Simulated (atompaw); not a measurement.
**Pseudopotential generation for Al: PAW (atompaw), PBEsol**

Do these settings give a usable potential? It is generated, then checked for scattering, ghosts and hardness.

Method: atompaw 4.2.0.5, PBEsol, scalar-relativistic.

**1. The design**

Typed settings, in words:

```json
{
 "element": "aluminium (Al, Z = 13)",
 "type": "PAW",
 "frozen core": "[Ne]",
 "valence charge": "3",
 "reference configuration": "3s2 3p1",
 "partial waves": "3s (bound): rc 2.80 bohr; 3s channel at 2.2 Ry: rc 1.80 bohr; 3p (bound): rc 2.80 bohr; 3p channel at 0.1 Ry: rc 2.80 bohr",
 "local potential": "troulliermartins scheme with l = 2 at 0 Ry, radius 2.60 bohr",
 "core correction": "smooth core density matched at 2.15 bohr",
 "augmentation charge": "besselshape compensation charge, radius 2.10 bohr; PAW radius 2.80 bohr; waves and projectors: custom rrkj gramschmidtortho"
}
```

An earlier all-electron run gives the scale for the radii.

All-electron outer shells of the reference configuration (PBEsol, scalar-relativistic, ld1.x):

| shell | level (eV) | outermost node (bohr) | outermost maximum (bohr) |
| --- | --- | --- | --- |
| 2s | -107.85 | 0.16 | 0.50 |
| 2p | -69.54 | – | 0.43 |
| 3s | -7.71 | 0.80 | 2.09 |
| 3p | -2.69 | 0.82 | 2.64 |

**2. Generating the potential**

Al.input reads:

```
Al 13
GGA-PBESOL scalarrelativistic loggrid 1500 logderivrange -3 5 201
3 3 0 0 0 0
3 1 1
0 0 0
c
c
v
c
v
1
2.80 2.10 2.60 2.15
y
2.2
n
y
0.1
n
custom rrkj gramschmidtortho besselshape
2 0 troulliermartins
2.80
1.80
2.80
2.80
PWSCFOUT
UPFDX 0.0125d0 UPFXMIN -7.d0 UPFZMESH 13.d0
END
```

Launch:

```sh
atompaw < Al.input > Al.log
```

The output, the file Al (summary file):

```text
 Completed calculations for Al (AE)

 Exchange-correlation type: GGA, Perdew-Burke-Ernzerhof modified (PBEsol)

 Radial integration grid is logarithmic 
 r0 =   6.0512684E-04 h =   7.8666489E-03   n =      1500 rmax =   8.0000000E+01

 Scalar relativistic calculation

 AEatom converged in  31 iterations
   nz     =  13.00
   delta  =       3.939877014621E-17

 All Electron Orbital energies:         
  n  l      occupancy      energy
  1  0      2.0000000E+00 -1.1082375E+02
  2  0      2.0000000E+00 -7.9266217E+00
  3  0      2.0000000E+00 -5.6704575E-01
  2  1      6.0000000E+00 -5.1110552E+00
  3  1      1.0000000E+00 -1.9768052E-01

 Total energy
   Total                    :     -484.39227473549624

 ---
 Completed calculations for Al (SC)

 Exchange-correlation type: GGA, Perdew-Burke-Ernzerhof modified (PBEsol)

 Radial integration grid is logarithmic 
 r0 =   6.0512684E-04 h =   7.8666489E-03   n =      1500 rmax =   8.0000000E+01

 Scalar relativistic calculation

 SCatom converged in   1 iterations
   nz     =  13.00
   delta  =       3.860402125259E-19

 Valence Electron Orbital energies:         
  n  l      occupancy      energy
   3  0      2.0000000E+00 -5.6704575E-01
   3  1      1.0000000E+00 -1.9768052E-01

 Total energy
   Total                    :     -484.39227473549249
   Valence                  :      -38.21433271620010

 PAW parameters: 
       lmax =            1
         rc =    2.8028195688591975     
        irc =         1074
   rc_shape =    2.1114097624791648     
    rc_vloc =    2.6112008716099928     
    rc_core =    2.1618460066300975     
   Vloc: Norm-conserving Troullier-Martins with l= 2;e=   0.0000E+00
   Projector type: RRKJ pseudization + Gram-Schmidt ortho.
   Bessel compensation charge shape zeroed at   2.1114E+00

 Number of basis functions     4
 No.   n  nodes  l      Energy         Cp coeff         Occ
  1    3    2    0   -0.5670458E+00  0.1000000E+01  0.2000000E+01
  2  999    3    0    0.2200000E+01  0.9851461E-01  0.0000000E+00
  3    3    1    1   -0.1976805E+00  0.1000000E+01  0.1000000E+01
  4  999    2    1    0.1000000E+00  0.3107982E-02  0.0000000E+00

 Eigenvalues of overlap operator (in the basis of projectors):
    1        1.32334081E-01
    2        6.20696895E-01
    3        6.15651431E+00
    4        6.77007858E+00

 Orbital leakage outside PAW augmentation regions
   orb  is_core?  %out_of_sphere
   1 0    T          -0.00
   2 0    T           0.00
   3 0    F          34.47
   2 1    T           0.01
   3 1    F          60.98

 Summary of PAW energies
   Total valence energy     :    -38.21434846606135
   Smooth energy            :      3.51893314359394
   One center               :    -41.73328160965529
   Smooth kinetic           :      1.48137600784690
   Vloc energy              :     -0.34732363491085
   Smooth exch-corr         :     -1.68927708157229
   One-center xc            :    -34.15896141782529

  Detected negative values for pseudo core + nhat
    which may cause trouble 
  Please try reducing rc_core and or adjusting compensation charge shape
```

Wall time 1.4 s (1 thread of Intel Xeon 6975P-C, shared host).

All-electron and pseudo partial waves u(r) = r·R(r), from the program's wave files:

| r (bohr) | 3p AE | 3p PS |
| --- | --- | --- |
| 0.108 | -0.0815 | 0.0035 |
| 0.215 | -0.1732 | 0.0138 |
| 0.323 | -0.2129 | 0.0307 |
| 0.431 | -0.2047 | 0.0536 |
| 0.538 | -0.1653 | 0.0816 |
| 0.646 | -0.1075 | 0.1142 |
| 0.754 | -0.0410 | 0.1503 |
| 0.862 | 0.0282 | 0.1888 |
| 0.969 | 0.0955 | 0.2284 |
| 1.077 | 0.1600 | 0.2686 |
| 1.185 | 0.2200 | 0.3081 |
| 1.292 | 0.2742 | 0.3458 |
| 1.400 | 0.3236 | 0.3815 |
| 1.508 | 0.3678 | 0.4144 |
| 1.615 | 0.4065 | 0.4437 |
| 1.723 | 0.4405 | 0.4698 |
| 1.831 | 0.4696 | 0.4921 |
| 1.938 | 0.4937 | 0.5106 |
| 2.046 | 0.5136 | 0.5259 |
| 2.154 | 0.5295 | 0.5378 |
| 2.262 | 0.5415 | 0.5468 |
| 2.369 | 0.5501 | 0.5530 |
| 2.477 | 0.5556 | 0.5570 |
| 2.585 | 0.5584 | 0.5588 |
| 2.692 | 0.5586 | 0.5587 |
| 2.800 | 0.5566 | 0.5566 |

**3. Logarithmic derivatives**

Taken from the files of the generation run. The phase is arctan(r·u′/u) with u = r·R, unwrapped, with energies in Ry. A pole is an energy at which the radial function vanishes at the test radius. The pseudo phase is shifted by a multiple of π to meet the all-electron one at the reference energy. Levels narrower than the energy grid can be missing from the poles. The last column is the largest difference on the grid between −1 and +1 Ry.

```tsv
channel	radius (bohr)	reference (Ry)	poles AE	poles PS	window around the reference with phases within 0.05 rad (Ry)	largest difference near zero (rad)
s	2.80	-0.57	0.39	0.39	the whole range	0.001
p	2.80	-0.20	1.13	1.13	below 2.8	0.000
```

Phases (rad) along the scan:

| E (Ry) | s AE | s PS | p AE | p PS |
| --- | --- | --- | --- | --- |
| -3.00 | 1.325 | 1.324 | 1.344 | 1.344 |
| -2.52 | 1.289 | 1.288 | 1.318 | 1.318 |
| -2.04 | 1.231 | 1.230 | 1.281 | 1.280 |
| -1.56 | 1.116 | 1.116 | 1.221 | 1.221 |
| -1.08 | 0.772 | 0.771 | 1.106 | 1.106 |
| -0.60 | -0.670 | -0.670 | 0.796 | 0.796 |
| -0.12 | -1.379 | -1.379 | -0.406 | -0.406 |
| 0.36 | -1.564 | -1.565 | -1.268 | -1.268 |
| 0.84 | -1.663 | -1.664 | -1.498 | -1.498 |
| 1.32 | -1.748 | -1.748 | -1.608 | -1.609 |
| 1.80 | -1.853 | -1.853 | -1.691 | -1.694 |
| 2.28 | -2.045 | -2.045 | -1.782 | -1.792 |
| 2.76 | -2.598 | -2.602 | -1.923 | -1.969 |
| 3.24 | -3.811 | -3.827 | -2.276 | -2.580 |
| 3.72 | -4.319 | -4.331 | -3.443 | -4.045 |
| 4.20 | -4.492 | -4.504 | -4.239 | -4.456 |
| 4.68 | -4.579 | -4.592 | -4.467 | -4.592 |

**4. Plane-wave convergence, by spherical Bessel functions**

This step uses the generator's waves and projectors in a separate script. Basis: spherical Bessel functions vanishing at 20 bohr, q² up to the cutoff; potential fixed at the reference.

All-electron valence levels (Ry): 3s -0.5670, 3p -0.1977. The lowest levels of each channel (Ry) by cutoff; the last column sums, over occupied levels, occupation times the distance from the level at 400 Ry. A positive value at high cutoff is not a bound level.

```
cutoff (Ry)     s #1     p #1    d #1    f #1  Σ f·Δε (mRy)
          6  -0.5669  -0.1966  0.0481  0.1031           1.4
          8  -0.5670  -0.1975  0.0480  0.1031           0.3
         10  -0.5671  -0.1976  0.0479  0.1031           0.1
         12  -0.5671  -0.1977  0.0479  0.1031           0.0
        400  -0.5671  -0.1977  0.0479  0.1031           0.0
```

The sum stays within 10 mRy from 6 Ry or less and within 1 mRy from 8 Ry. The sum leaves out empty levels, which can need more. Ghost test: no level below the all-electron spectrum of its channel (s, p, d, f tested).

**5. Summary of results**

| quantity | value |
| --- | --- |
| cutoffs for 10 and 1 mRy, occupied levels | 6 Ry or less and 8 Ry |
| bound ghosts | none found |
| largest phase difference near zero energy, channels read | 0.001 rad |
| lowest eigenvalue of the overlap (Bessel basis) | 0.606 (s) |
| share of valence orbitals outside the PAW sphere | 3s 34 %, 3p 61 % |
| UPF file | not written |

What this shows: By its cutoff, 6 Ry or less for the looser tolerance, it is soft on the atom at that tolerance. The slowest occupied level is 3p: taken alone it needs 8 Ry to come within 1 mRy, against 6 Ry or less for 3s. The Bessel-basis test finds no level below the valence levels. Near zero energy the phases of the channels with partial waves agree within 0.001 rad. The pseudo core plus compensation charge is negative at some radii, so no UPF file was written.
